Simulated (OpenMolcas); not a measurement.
**C, step by step**

Wanted: a series of 9 runs (ROHF/def2-TZVPP, CASSCF(4,4)/def2-TZVPP, CASPT2(4,4)/def2-TZVPP, CASPT2[IPEA 0](4,4)/def2-TZVPP, SC-NEVPT2(4,4)/def2-TZVPP, PC-NEVPT2(4,4)/def2-TZVPP, MC-PDFT[tPBE](4,4)/def2-TZVPP, MC-PDFT[ftPBE](4,4)/def2-TZVPP, and more) of C. 

Program for the calculation: OpenMolcas 26.06.

### 1 A single-point energy at ROHF/def2-TZVPP (run 1)

step1.input reads:

```
&GATEWAY
  BasLib = $CurrDir
  Coord
  1
  angstrom
  C        0.000000       0.000000       0.000000
  Basis = def2-TZVPP
  Group = NoSym

&SEWARD

&SCF
  UHF
  Spin = 3
  PrOrbitals = 1 1

&RASSCF
  FileOrb = $Project.UnaOrb
  Spin = 3
  Nactel = 2 0 0
  Inactive = 2
  Ras2 = 2
  OutOrbitals = Canonical
  OrbListing = Nothing
```

The basis set def2-TZVPP is read from a file made from the Basis Set Exchange's data (not shown).

The run is started by

```
$ export MOLCAS_MEM=1860
$ pymolcas step1.input > step1.log
```

The log of the run:

```text
--- Start Module: gateway ---
[...]
--- Stop Module: gateway /rc=_RC_ALL_IS_WELL_ ---
[...]
      Basis functions           31
[...]
--- Start Module: scf ---
[...]
       Convergence after  19 Iterations
[...]
::    Total SCF energy                                -37.6924788288
[...]
      Total spin, S                                     1.0033232183
[...]
--- Stop Module: scf /rc=_RC_ALL_IS_WELL_ ---
[...]
--- Start Module: rasscf ---
[...]
      Number of active orbitals                  2
[...]
      Spin quantum number                      1.0
[...]
      Active orbitals                            2
[...]
      Number of CSFs                             1
[...]
      Number of root(s) required                 1
[...]
      Convergence after  7 iterations
[...]
      printout of CI-coefficients larger than  0.05 for root  1
      energy=     -37.687521
      conf/sym  11     Coeff  Weight
             1  uu   1.00000 1.00000
      Natural orbitals and occupation numbers for root  1
      sym 1:   1.000000   1.000000
      ************************************************************************************************************************
      *                                                    Final results                                                     *
[...]
::    RASSCF root number  1 Total energy:    -37.68752051
[...]
      Total electronic charge=    6.000000
      Total            charge=   -0.000000
[...]
      Dipole Moment (debye):
      Origin of the operator (angstrom)=    0.0000    0.0000    0.0000
                   X=  1.0889E-13               Y= -3.8495E-12               Z= -5.0587E-11           Total=  5.0734E-11
      Quadrupole Moment (debye*angstrom):
[...]
--- Stop Module: rasscf /rc=_RC_ALL_IS_WELL_ ---
[...]
```

Run time: 4.5 s. Hardware: 1 thread of Intel Xeon Platinum 8259CL at 2.50GHz (Skylake/Cascade Lake), shared host; peak memory 0.37 GiB.

### 2 The C atom: the energy at CASSCF(4,4)/def2-TZVPP (run 2)

step2.inp reads:

```
* C CASSCF

&GATEWAY
 BASLIB = $CurrDir
 COORD
 1
 angstrom
 C        0.000000       0.000000       0.000000
 BASIS = def2-TZVPP
 GROUP = NoSym

&SEWARD

&RASSCF
 FILEORB = $CurrDir/step1.RasOrb
 SPIN = 3
 NACTEL = 4 0 0
 INACTIVE = 1
 RAS2 = 4
 ORBLISTING = Nothing
```

The basis set def2-TZVPP is read from a file made from the Basis Set Exchange's data (not shown).

Run the same way, it converges to -37.70653 Eh (log not shown).

Run 3 isn't shown in full; the table further down has it.

### 3 The C atom: a single-point energy at CASPT2[IPEA 0](4,4)/def2-TZVPP (run 4)

step4.input reads:

```
&GATEWAY
BasLib=$CurrDir
Coord
1
angstrom
C        0.000000       0.000000       0.000000
Basis=def2-TZVPP
Group=NoSym
&SEWARD
&RASSCF
FileOrb=$CurrDir/step2.RasOrb
Spin=3
Nactel=4 0 0
Inactive=1
Ras2=4
OrbListing=Nothing
&CASPT2
IPEA=0
Imaginary=0.1
Frozen=1
```

The basis set def2-TZVPP is read from a file made from the Basis Set Exchange's data (not shown).

Run the same way, it converges to -37.77412 Eh (log not shown).

Runs 5 to 8 aren't shown in full; the table further down has their settings and results.

### 4 The C atom: a single-point energy at MRCI(4,4)/def2-TZVPP (run 9)

step9.inp reads:

```
* C MRCI

&GATEWAY
  BASLIB=$CurrDir
  COORD
  1
  angstrom
  C        0.000000       0.000000       0.000000
  BASIS=def2-TZVPP
  GROUP=NoSym

&SEWARD

&RASSCF
  FILEORB=$CurrDir/step2.RasOrb
  SPIN=3
  NACTEL=4 0 0
  INACTIVE=1
  RAS2=4
  ORBLISTING=Nothing

&MOTRA
  LUMORB
  FROZEN=1

&GUGA
  ELECTRONS=4
  SPIN=3
  INACTIVE=0
  ACTIVE=4
  CIALL=1

&MRCI
  SDCI
```

The basis set def2-TZVPP is read from a file made from the Basis Set Exchange's data (not shown).

Run the same way, it converges to -37.78054 Eh (log not shown).

### 5 The series

```tsv
run	level	active rule	inactive	energy (Eh)	dipole moment (D) of the reference	wall time
1	ROHF/def2-TZVPP	–	–	-37.687521	0.00	4.5 s
2	CASSCF(4,4)/def2-TZVPP	full valence	1	-37.706533	0.00	2.8 s
3	CASPT2(4,4)/def2-TZVPP	full valence	1	-37.767548	0.00	2.7 s
4	CASPT2[IPEA 0](4,4)/def2-TZVPP	full valence	1	-37.774119	0.00	2.5 s
5	SC-NEVPT2(4,4)/def2-TZVPP	full valence	1	-37.765885	0.00	2.6 s
6	PC-NEVPT2(4,4)/def2-TZVPP	full valence	1	-37.766033	0.00	2.9 s
7	MC-PDFT[tPBE](4,4)/def2-TZVPP	full valence	1	-37.793910	0.00	3.3 s
8	MC-PDFT[ftPBE](4,4)/def2-TZVPP	full valence	1	-37.805307	0.00	3.3 s
9	MRCI(4,4)/def2-TZVPP	full valence	1	-37.780542	0.00	3 s
```

### 6 Results

| quantity | value |
| --- | --- |
| C atom, run 9: total energy | -37.78054 Eh |
| C atom, run 9: dipole moment (CASSCF density) | 0.00 D |

In words: Below the ROHF energy at the same shape and in the same basis (def2-TZVPP): CASSCF(4,4) -19.0 mEh; CASPT2(4,4) -80.0 mEh; CASPT2[IPEA 0](4,4) -86.6 mEh; SC-NEVPT2(4,4) -78.4 mEh; PC-NEVPT2(4,4) -78.5 mEh; MRCI(4,4) -93.0 mEh. Active-space methods hold only the correlation inside their space unless a perturbation or CI step follows. All runs together took 28 s, the longest 4.5 s.
